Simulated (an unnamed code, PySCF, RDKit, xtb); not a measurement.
# CH3CaP: from the formula to a structure, part 2 of 2

Only the formula CH3CaP is given. Aim: find the structure of lowest free energy at 298.15 K, then its properties.

xtb, the unnamed code and PySCF; isolated molecules. The steps go on from the part before.

## 11. Putting it together

Energies in kcal/mol from c717; G adds the thermal terms to the CCSD(T)/def2-TZVPP energy.

| label | SMILES | spin | PBE0-D3(BJ)/def2-SVP | HF/def2-TZVPP | MP2/def2-TZVPP | CCSD(T)/def2-TZVPP | G | share at equilibrium | T1 |
| --- | --- | --- | --- | --- | --- | --- | --- | --- | --- |
| c717 | [H]1[CH][P][CaH]1 ‡ | singlet | 0.0 | 0.0 | 0.0 | 0.0 | 0.0 | 58.2 % | 0.014 |
| c043t | [CH2]1[P@H][Ca]1 | triplet | -5.2 | -17.1 | -2.8 | -1.7 | 0.2 | 40.0 % | 0.019 |
| c595 | [H]1[P][CH][CaH]1 ‡ | singlet | 6.3 | 1.4 | 5.1 | 3.7 | 2.0 | 1.8 % | 0.016 |

‡ marks the bonded skeleton alone, with all bonds drawn single: no Lewis structure was assigned that passes a check against the bond lengths.

Lowest found: c717, `[H]1[CH][P][CaH]1` ‡, a singlet of point group Cs. Bond lengths: C1–Ca2 2.653 Å, C1–P3 1.687 Å, Ca2–P3 2.719 Å, C1–H4 1.126 Å, Ca2–H5 2.009 Å, C1–H6 1.101 Å. Angles: C1–Ca2–P3 36.6°, Ca2–C1–P3 73.8°, C1–P3–Ca2 69.6°, C1–Ca2–H5 99.1°, P3–Ca2–H5 135.7°, Ca2–C1–H4 56.7°, Ca2–C1–H6 163.5°, P3–C1–H4 130.5°, P3–C1–H6 122.7°, H4–C1–H6 106.8°.

```xyz
6

C     0.0425   -0.5951   -1.1604
Ca   -0.5909    0.5921    1.1260
P    -1.6284   -0.7594   -0.9924
H     0.8001   -0.1018   -0.4893
H     1.2414    1.1874    1.6943
H     0.5950   -0.9945   -2.0245
```

‡ marks the bonded skeleton alone, with all bonds drawn single: no Lewis structure was assigned that passes a check against the bond lengths.

## 12. Density, orbitals and dipole (PBE0/def2-TZVPD)

input.yaml reads:

```yaml
crystal:
  periodic: [false, false, false]
  atoms:
    - {symbol: C, position_ang: [0.042496, -0.595060, -1.160382]}
    - {symbol: Ca, position_ang: [-0.590940, 0.592062, 1.126008]}
    - {symbol: P, position_ang: [-1.628429, -0.759380, -0.992445]}
    - {symbol: H, position_ang: [0.800084, -0.101767, -0.489271]}
    - {symbol: H, position_ang: [1.241394, 1.187368, 1.694302]}
    - {symbol: H, position_ang: [0.595045, -0.994532, -2.024483]}
basis:
  gaussian:
    orbitals: def2-TZVPD
hamiltonian:
  xc: pbe0
output: {forces: true, orbitals: {seedname: orbitals}}
```

On the command line:

```sh
$ dft run input.yaml --threads 1 --pin off --max-ram 2610MiB --events-out events.jsonl --progress --plain --runs-dir runs
```

The program printed, cut to the lines that bear on the results:

```text
Warning: RAYON_NUM_THREADS=1 ignored (pool sized by the plan → 1); use --threads N
Functional definition: PBE0
  name "PBE0"
[...]
1018 factors; their error is unknown
[...]
mean field -28802.08022657 eV, -1058.4569255753 hartree, gradient 1.2e-5 eV, S^2 0.000000; 0 other end points of the search recorded, 0 dependent functions left out
[...]
reference -28802.08026931 eV, -1058.4569271458 hartree; 22, 22 occupied and 121, 121 virtual orbitals, 1018 factors
Total energy: -28802.08026931 eV, -1058.4569271458 hartree
Atom 0 at     0.042496    -0.595060    -1.160382 Å, force     0.036608    -0.028024    -0.059579 eV/Å
Atom 1 at    -0.590940     0.592062     1.126008 Å, force    -0.027822    -0.041571    -0.065864 eV/Å
Atom 2 at    -1.628429    -0.759380    -0.992445 Å, force     0.362343     0.063098     0.012024 eV/Å
Atom 3 at     0.800084    -0.101767    -0.489271 Å, force    -0.191515    -0.113065    -0.148695 eV/Å
Atom 4 at     1.241394     1.187368     1.694302 Å, force     0.008693     0.003666     0.003764 eV/Å
Atom 5 at     0.595045    -0.994532    -2.024483 Å, force    -0.188307     0.115896     0.258350 eV/Å
Dipole moment:    -0.563864     0.288509     0.660198 e Å
```

Wall time 6 s (1 thread of Arm Neoverse V1, shared host).

## 13. Frequencies after a tight-binding relaxation (GFN2-xTB)

start.xyz reads:

```xyz
6
c717
C      0.042496    -0.595060    -1.160382
Ca    -0.590940     0.592062     1.126008
P     -1.628429    -0.759380    -0.992445
H      0.800084    -0.101767    -0.489271
H      1.241394     1.187368     1.694302
H      0.595045    -0.994532    -2.024483
```

On the command line:

```sh
$ xtb start.xyz --gfn 2 --ohess tight
```

The program printed, cut to the lines that bear on the results:

```text
* xtb version 6.7.1
[...]
          :  # basis functions                  27          :
[...]
          :  # electrons                        14          :
[...]
          :  Hamiltonian                  GFN2-xTB          :
[...]
          :  net charge                          0          :
          :  unpaired electrons                  0          :
[...]
   *** convergence criteria satisfied after 24 iterations ***
[...]
   *** GEOMETRY OPTIMIZATION CONVERGED AFTER 11 ITERATIONS ***
[...]
   *** convergence criteria satisfied after 3 iterations ***
[...]
         ::                     SUMMARY                     ::
         :::::::::::::::::::::::::::::::::::::::::::::::::::::
         :: total energy              -6.598315153843 Eh    ::
         :: gradient norm              0.000064957186 Eh/a0 ::
         :: HOMO-LUMO gap              1.693995270996 eV    ::
         ::.................................................::
         :: SCC energy                -6.671080680740 Eh    ::
         :: -> isotropic ES            0.036258453109 Eh    ::
         :: -> anisotropic ES          0.007530692124 Eh    ::
         :: -> anisotropic XC          0.004636583045 Eh    ::
         :: -> dispersion             -0.003763910554 Eh    ::
         :: repulsion energy           0.072765526897 Eh    ::
         :: add. restraining           0.000000000000 Eh    ::
         :: total charge              -0.000000000000 e     ::
         :::::::::::::::::::::::::::::::::::::::::::::::::::::
[...]
         7        2.0000           -0.3161994              -8.6042 (HOMO)
         8                         -0.2539462              -6.9102 (LUMO)
[...]
     #   Z          covCN         q      C6AA      α(0)
     1   6          3.141    -0.094    30.095     8.977
     2  20          2.057     0.540   198.189    34.812
     3  15          1.745    -0.239   192.110    26.173
     4   1          0.992     0.042     2.417     2.429
     5   1          0.813    -0.284    20.294     7.072
     6   1          0.928     0.035     2.520     2.482
[...]
          | TOTAL ENERGY               -6.598315153844 Eh   |
          | TOTAL ENTHALPY             -6.563878073153 Eh   |
          | TOTAL FREE ENERGY          -6.599195284608 Eh   |
          | GRADIENT NORM               0.000064944876 Eh/α |
[...]
```

## 14. Electronic excitations (TD-B3LYP/def2-SVPD)

An in-house driver calls PySCF's response routines at TD-B3LYP/def2-SVPD; it has no typed input.

The program printed:

```text
coarse grid: 7000 points
cycle   1  E = -1058.5397758432  dE =  4.190e-02  |g| = 3.096e-01  |ddm| = 3.487e+00
cycle   2  E = -1058.5187222161  dE =  2.105e-02  |g| = 4.163e-01  |ddm| = 1.400e+00
cycle   3  E = -1058.5728973725  dE = -5.418e-02  |g| = 1.210e-01  |ddm| = 6.912e-01
cycle   4  E = -1058.5776447859  dE = -4.747e-03  |g| = 2.997e-02  |ddm| = 1.775e-01
cycle   5  E = -1058.5779482898  dE = -3.035e-04  |g| = 8.384e-03  |ddm| = 7.029e-02
cycle   6  E = -1058.5779815165  dE = -3.323e-05  |g| = 1.364e-03  |ddm| = 2.269e-02
cycle   7  E = -1058.5779822771  dE = -7.606e-07  |g| = 2.502e-04  |ddm| = 3.610e-03
final grid: 52328 points
cycle   8  E = -1058.6141923323  dE = -5.641e-06  |g| = 2.154e-03  |ddm| = 2.720e-02
cycle   9  E = -1058.6141890833  dE =  3.249e-06  |g| = 3.956e-03  |ddm| = 6.710e-03
cycle  10  E = -1058.6141935645  dE = -4.481e-06  |g| = 6.354e-04  |ddm| = 4.141e-03
cycle  11  E = -1058.6141937244  dE = -1.599e-07  |g| = 7.818e-05  |ddm| = 1.192e-03
cycle  12  E = -1058.6141937263  dE = -1.957e-09  |g| = 2.972e-05  |ddm| = 1.944e-04
cycle  13  E = -1058.6141937267  dE = -3.372e-10  |g| = 7.553e-06  |ddm| = 7.113e-05
converged SCF energy = -1058.6141937267

Static polarisability (au): isotropic 84.563, principal 63.296 87.197 103.196

Singlet excitations
state   eV       nm        f      main configurations
  1   2.1398    579.4   0.00081   H->L+1 0.99
  2   2.3517    527.2   0.02778   H->L 0.99
  3   3.4105    363.5   0.03394   H-1->L 0.95
  4   3.4601    358.3   0.00116   H->L+3 0.95
  5   3.5304    351.2   0.00225   H->L+2 0.94
  6   3.5376    350.5   0.00003   H-1->L+1 0.97
  7   3.7532    330.3   0.03138   H->L+4 0.91
  8   4.0880    303.3   0.00152   H->L+5 0.94

Triplet excitations (Tamm-Dancoff, eV): 1.6458 2.1399 2.9487
```

The roots found:

| excited state | energy (eV) | strength |
| --- | --- | --- |
| 1 | 2.140 | 0.0008 |
| 2 | 2.352 | 0.0278 |
| 3 | 3.410 | 0.0339 |
| 4 | 3.460 | 0.0012 |
| 5 | 3.530 | 0.0022 |
| 6 | 3.538 | 0.0000 |
| 7 | 3.753 | 0.0314 |
| 8 | 4.088 | 0.0015 |

## 15. NMR shieldings (GIAO PBE0/pcSseg-1)

An in-house driver calls PySCF's response routines at GIAO PBE0/pcSseg-1; it has no typed input.

The program printed:

```text
coarse grid: 7000 points
cycle   1  E = -1058.3006462553  dE =  3.546e-02  |g| = 2.853e-01  |ddm| = 2.825e+00
cycle   2  E = -1058.3019288430  dE = -1.283e-03  |g| = 3.042e-01  |ddm| = 7.427e-01
cycle   3  E = -1058.3289959032  dE = -2.707e-02  |g| = 8.530e-02  |ddm| = 4.115e-01
cycle   4  E = -1058.3307113701  dE = -1.715e-03  |g| = 4.558e-02  |ddm| = 1.300e-01
cycle   5  E = -1058.3313518158  dE = -6.404e-04  |g| = 6.081e-03  |ddm| = 5.894e-02
cycle   6  E = -1058.3313653549  dE = -1.354e-05  |g| = 1.674e-03  |ddm| = 1.417e-02
cycle   7  E = -1058.3313664806  dE = -1.126e-06  |g| = 3.236e-04  |ddm| = 2.745e-03
final grid: 52328 points
cycle   8  E = -1058.3352271332  dE = -4.042e-06  |g| = 5.468e-03  |ddm| = 1.185e-02
cycle   9  E = -1058.3352001136  dE =  2.702e-05  |g| = 1.086e-02  |ddm| = 1.326e-02
cycle  10  E = -1058.3352351681  dE = -3.505e-05  |g| = 5.874e-04  |ddm| = 1.055e-02
cycle  11  E = -1058.3352352740  dE = -1.059e-07  |g| = 1.181e-04  |ddm| = 1.049e-03
cycle  12  E = -1058.3352352778  dE = -3.832e-09  |g| = 4.379e-05  |ddm| = 2.121e-04
cycle  13  E = -1058.3352352784  dE = -5.805e-10  |g| = 1.018e-05  |ddm| = 5.537e-05
converged SCF energy = -1058.3352352784

GIAO shielding tensors (ppm)
atom      isotropic    diamagn.    paramagn.     s11        s22        s33       span
  0 C       -9.863     260.069    -269.932   -213.910     20.701    163.620    377.530
  1 Ca     995.886    1421.390    -425.504    734.147    935.728   1317.782    583.635
  2 P     -418.278     966.818   -1385.096  -1682.516   -292.466    720.148   2402.665
  3 H       19.451      33.708     -14.258     14.671     16.260     27.421     12.750
  4 H       26.094      27.191      -1.098     22.007     25.018     31.257      9.250
  5 H       21.214      29.068      -7.854     15.895     21.301     26.446     10.550
```

Isotropic shieldings (absolute, not shifts):

| atoms | shielding (ppm) |
| --- | --- |
| C1 | -9.9 |
| Ca2 | 995.9 |
| P3 | -418.3 |
| H4 | 19.45 |
| H5 | 26.09 |
| H6 | 21.21 |

## 16. The cation at the same geometry (PBE0/def2-TZVPD)

input.yaml reads:

```yaml
crystal:
  periodic: [false, false, false]
  atoms:
    - symbol: C
      position_ang: [0.042496, -0.595060, -1.160382]
    - symbol: Ca
      position_ang: [-0.590940, 0.592062, 1.126008]
    - symbol: P
      position_ang: [-1.628429, -0.759380, -0.992445]
    - symbol: H
      position_ang: [0.800084, -0.101767, -0.489271]
    - symbol: H
      position_ang: [1.241394, 1.187368, 1.694302]
    - symbol: H
      position_ang: [0.595045, -0.994532, -2.024483]
basis:
  gaussian:
    orbitals: def2-TZVPD
hamiltonian:
  xc: pbe0
total_charge: 1
magnetization:
  spin_polarized: true
  initial_magnetization: 1
```

On the command line:

```sh
$ dft run input.yaml --threads 1 --pin off --max-ram 2610MiB --events-out events.jsonl --progress --plain --runs-dir runs
```

The program printed:

```text
Warning: RAYON_NUM_THREADS=1 ignored (pool sized by the plan → 1); use --threads N
[... 2 set-up lines as earlier in the session ...]
  parameter a = 0.25
  parameter kappa = 0.804
  parameter beta = 0.06672455060314922
  exchange = (1 - a)*pbe_x(kappa = kappa, mu = beta*pi^2/3) + a*exact_x
  correlation = pbe_c(beta = beta)
1018 factors; their error is unknown
mean field evaluation 1: about -28775.3761 eV, gradient 5.9e1 eV
mean field evaluation 2: about -28616.8965 eV, gradient 1.4e2 eV
mean field evaluation 4: about -28787.0615 eV, gradient 3.1e1 eV
mean field evaluation 8: about -28794.6730 eV, gradient 2.9e0 eV
mean field evaluation 16: about -28794.8361 eV, gradient 3.2e-2 eV
mean field evaluation 32: about -28794.6080 eV, gradient 1.6e0 eV
mean field -28794.83614628 eV, -1058.1907105349 hartree, gradient 4.7e-5 eV, S^2 0.772241; 4 other end points of the search recorded, 0 dependent functions left out
reference -28794.83618909 eV, -1058.1907121080 hartree; 22, 21 occupied and 121, 122 virtual orbitals, 1018 factors
Total energy: -28794.83618909 eV, -1058.1907121080 hartree
```

It took 14 s on 1 thread of Arm Neoverse V1, shared host.

Difference from the parent: 7.24 eV.

## 17. The anion at the same geometry (PBE0/def2-TZVPD)

input.yaml reads:

```yaml
crystal:
  periodic: [false, false, false]
  atoms:
    - {symbol: C, position_ang: [0.042496, -0.595060, -1.160382]}
    - {symbol: Ca, position_ang: [-0.590940, 0.592062, 1.126008]}
    - {symbol: P, position_ang: [-1.628429, -0.759380, -0.992445]}
    - {symbol: H, position_ang: [0.800084, -0.101767, -0.489271]}
    - {symbol: H, position_ang: [1.241394, 1.187368, 1.694302]}
    - {symbol: H, position_ang: [0.595045, -0.994532, -2.024483]}
basis:
  gaussian: {orbitals: def2-TZVPD}
total_charge: -1
magnetization: {spin_polarized: true, initial_magnetization: 1}
hamiltonian: {xc: pbe0}
scf: {lower_state_search: off}
```

On the command line:

```sh
$ dft run input.yaml --threads 1 --pin off --max-ram 2610MiB --events-out events.jsonl --progress --plain --runs-dir runs
```

The program printed, cut to the lines that bear on the results:

```text
Warning: RAYON_NUM_THREADS=1 ignored (pool sized by the plan → 1); use --threads N
[... 2 set-up lines as earlier in the session ...]
[...]
1018 factors; their error is unknown
[...]
mean field -28802.70716191 eV, -1058.4799650239 hartree, gradient 8.8e-6 eV, S^2 0.750469; 0 other end points of the search recorded, 0 dependent functions left out
reference -28802.70719845 eV, -1058.4799663670 hartree; 23, 22 occupied and 120, 121 virtual orbitals, 1018 factors
Total energy: -28802.70719845 eV, -1058.4799663670 hartree
Checks for a lower state left out: stability, starts, cluster_reference, orbital_swaps, neighbouring_geometries, increment
```

It took 6.3 s on 1 thread of Arm Neoverse V1, shared host.

Parent less the species with the added electron: 0.63 eV.

## 18. The triplet at the same geometry (PBE0/def2-TZVPD)

input.yaml reads:

```yaml
crystal:
  periodic: [false, false, false]
  atoms:
    - symbol: C
      position_ang: [0.042496, -0.595060, -1.160382]
    - symbol: Ca
      position_ang: [-0.590940, 0.592062, 1.126008]
    - symbol: P
      position_ang: [-1.628429, -0.759380, -0.992445]
    - symbol: H
      position_ang: [0.800084, -0.101767, -0.489271]
    - symbol: H
      position_ang: [1.241394, 1.187368, 1.694302]
    - symbol: H
      position_ang: [0.595045, -0.994532, -2.024483]
basis:
  gaussian:
    orbitals: def2-TZVPD
total_charge: 0
magnetization:
  spin_polarized: true
  initial_magnetization: 2
hamiltonian:
  xc: pbe0
```

On the command line:

```sh
$ dft run input.yaml --threads 1 --pin off --max-ram 2610MiB --events-out events.jsonl --progress --plain --runs-dir runs
```

The program printed, cut to the lines that bear on the results:

```text
Warning: RAYON_NUM_THREADS=1 ignored (pool sized by the plan → 1); use --threads N
[... 7 set-up lines as earlier in the session ...]
1018 factors; their error is unknown
mean field evaluation 1: about -28791.8052 eV, gradient 4.1e1 eV
mean field evaluation 2: about -28765.7525 eV, gradient 6.8e1 eV
mean field evaluation 4: about -28800.3305 eV, gradient 3.6e0 eV
mean field evaluation 8: about -28800.4218 eV, gradient 2.3e-1 eV
mean field evaluation 16: about -28800.4933 eV, gradient 1.9e-3 eV
mean field evaluation 32: about -28799.4902 eV, gradient 6.6e0 eV
mean field -28800.49331830 eV, -1058.3986077722 hartree, gradient 3.8e-5 eV, S^2 2.011076; 5 other end points of the search recorded, 0 dependent functions left out
reference -28800.49336160 eV, -1058.3986093631 hartree; 23, 21 occupied and 120, 122 virtual orbitals, 1018 factors
Total energy: -28800.49336160 eV, -1058.3986093631 hartree
```

Run time: 15 s. Hardware: 1 thread of Arm Neoverse V1, shared host.

It lies 1.59 eV above the singlet.

## 19. Stability of the closed-shell solution (PBE0/def2-SVP)

job.py reads:

```python
from pyscf import gto, dft

mol = gto.M(
    atom='''
C    0.042496  -0.595060  -1.160382
Ca  -0.590940   0.592062   1.126008
P   -1.628429  -0.759380  -0.992445
H    0.800084  -0.101767  -0.489271
H    1.241394   1.187368   1.694302
H    0.595045  -0.994532  -2.024483
''',
    max_memory=1860,
    charge=0,
    verbose=3,
    basis='def2-svp',
)

mf = dft.RKS(mol, xc='pbe0')
mf = mf.density_fit(auxbasis='def2-universal-jkfit')
mf.max_cycle = 100
mf.grids.level = 3
mf.kernel()
if not mf.converged:
    mf = mf.newton().run(mf.mo_coeff, mf.mo_occ)

e_tot = mf.e_tot
print(f'total energy: {e_tot:.8f} hartree')
mo_i, mo_e, stable_i, stable_e = mf.stability(internal=True, external=True, return_status=True)
print('stable: internal', stable_i, 'external', stable_e)
```

On the command line:

```sh
$ OMP_NUM_THREADS=1 python job.py
```

The program printed:

```text
converged SCF energy = -1058.20971466911
total energy: -1058.20971467 hartree
<class 'pyscf.df.df_jk.DFRKS'> wavefunction is stable in the internal stability analysis
<class 'pyscf.df.df_jk.DFRKS'> wavefunction is stable in the real -> complex stability analysis
<class 'pyscf.df.df_jk.DFRKS'> wavefunction is stable in the RHF/RKS -> UHF/UKS stability analysis
stable: internal True external True
```

## 20. What came out

What follows sums up all 2 parts.

```
                                                       quantity                                                                    value
                                         lowest structure found                                         [H]1[CH][P][CaH]1 ‡, singlet, Cs
                                                  next finalist                      [CH2]1[P@H][Ca]1, triplet, 0.2 kcal/mol higher in G
                      share at equilibrium, among the finalists                                                                   58.2 %
                                                         funnel  28 starts, 13 minima at GFN2-xTB, 8 screening runs, 5 relaxed, 3 ranked
harmonic wavenumbers, lowest and highest (PBE0-D3(BJ)/def2-SVP)                                                         92 and 3136 cm⁻¹
                            rotational constants, same geometry                                              0.5127, 0.1123, 0.0921 cm⁻¹
                                dipole moment (PBE0/def2-TZVPD)                                                                   4.39 D
                                  HOMO energy (PBE0/def2-TZVPD)                                                                 -5.35 eV
                                  LUMO energy (PBE0/def2-TZVPD)                                                                 -1.70 eV
                                HOMO–LUMO gap (PBE0/def2-TZVPD)                                                                  3.65 eV
                         lowest excitation (TD-B3LYP/def2-SVPD)                                                      2.14 eV (f = 0.001)
                   strongest of the states computed, same level                                                      3.41 eV (f = 0.034)
            lowest triplet excitation, same level, Tamm-Dancoff                                                                  1.65 eV
                                     vertical ionisation energy                                                                  7.24 eV
                                     vertical electron affinity                                                                  0.63 eV
                                  vertical triplet less singlet                                                                 +1.59 eV
```

**Reading.** The lowest structure found is `[H]1[CH][P][CaH]1` ‡. Its margin of 0.2 kcal/mol is inside the likely error of CCSD(T)/def2-TZVPP with harmonic terms (about 2 kcal/mol), so the order of the first two is not settled. The thermal terms turn the order: in electronic energy alone `[CH2]1[P@H][Ca]1` is lowest. PBE0-D3(BJ)/def2-SVP, HF/def2-TZVPP and MP2/def2-TZVPP favour the triplet [CH2]1[P@H][Ca]1. Lowest found is not proven lowest: the search is finite, and each finalist counts with one conformer. Patterns outside the rules of the enumeration were met only by chance. Bonds to the alkali or alkaline-earth atom are largely ionic, and its place along soft bends is ill-defined. The lowest isomer need not be the one that is made and kept in a bottle, which depends on barriers.

‡ marks the bonded skeleton alone, with all bonds drawn single: no Lewis structure was assigned that passes a check against the bond lengths.
